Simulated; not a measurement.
**FeRe: the easy axis**

The task here is to estimate one member of a computed series from the others.

Computed with an electronic-structure code (DFT PBE, with the methods named in each step, unless a step's input says otherwise).

3 further runs of the same task are left out: 3 set aside as unsound or not needed.

## The starting structure

The structure is hexagonal, space group P-6m2 (No. 187). The conventional cell has a = 2.689 Å, b = 2.689 Å, c = 4.140 Å, α = 90.00°, β = 90.00°, γ = 120.00°. Around Fe (site symmetry -6m2) lie 6 Re at 2.59 Å and 6 Fe at 2.69 Å. Around Re (site symmetry -6m2) lie 6 Fe at 2.59 Å and 6 Re at 2.69 Å.

As a file:

```cif
data_structure
_symmetry_space_group_name_H-M 'P 1'
_symmetry_Int_Tables_number 1
_cell_length_a 2.6887
_cell_length_b 2.6887
_cell_length_c 4.1399
_cell_angle_alpha 90.000
_cell_angle_beta 90.000
_cell_angle_gamma 120.000
_cell_volume 25.92
loop_
_atom_site_label
_atom_site_type_symbol
_atom_site_fract_x
_atom_site_fract_y
_atom_site_fract_z
_atom_site_occupancy
Fe1 Fe 0.66667 0.33333 0.50000 1
Re1 Re 0.33333 0.66667 0.00000 1
```

Atoms are numbered in the order of the input: Fe1, Re2.

Set-up of the first run:

input.yaml

```yaml
crystal:
  lattice:
    - [2.6887134566, 0.0, 0.0]
    - [-1.3443567283, 2.3284941569, 0.0]
    - [0.0, 0.0, 4.139929]
  atoms:
    - { symbol: Fe, position: [0.6666666667, 0.3333333333, 0.5], spin: 3.0 }
    - { symbol: Re, position: [0.3333333333, 0.6666666667, 0.0], spin: 1.5 }
magnetization:
  spin_polarized: true
kpoints:
  mp_grid: { grid: [9, 9, 5] }
scf:
  occupations: { method: fermi_dirac, width: 0.025 }
  lower_state_search: "off"
hamiltonian:
  xc: pbe
  pseudopotentials: { kind: paw }
output:
  forces: true
  stress: true
  eigenvalues: true
```

On the command line:

```console
$ dft run input.yaml --threads 3 --pin off --max-ram 6144MiB --backend cpu --events-out ev --progress --plain --runs-dir out
```

Among the steps run: Collinear moments without spin-orbit coupling, PAW; Collinear moments without spin-orbit coupling, LAPW; Spin-orbit coupling, moments along 001, LAPW; Spin-orbit coupling, moments along 100, LAPW; Spin-orbit coupling, moments along 001, PAW; Spin-orbit coupling, moments along 100, PAW.

One table of the session follows, with a row left open; its other results are not shown here.

```
               method  direction  largest spin moment (μB)
LAPW, self-consistent        001                      0.44
LAPW, self-consistent        100                      0.42
 PAW, self-consistent        001                         ?
 PAW, self-consistent        100                      0.42
```

Estimate the missing values for PAW, self-consistent, 001.

**Answer.** largest spin moment (μB): 0.43. In the column «largest spin moment (μB)» it lies between PAW, self-consistent, 100 (0.42) and LAPW, self-consistent, 001 (0.44).

Limits of these values: Shape anisotropy and temperature are left out. Warnings in the runs' records: seeded moment not kept.

Cost: 6 timed runs behind this (inputs of 2 atoms) needed 4.6 s to 3.2 min of wall time each (median 25 s), on 3 threads of Arm Neoverse V2. The hosts were shared with other jobs. The program was a development build.
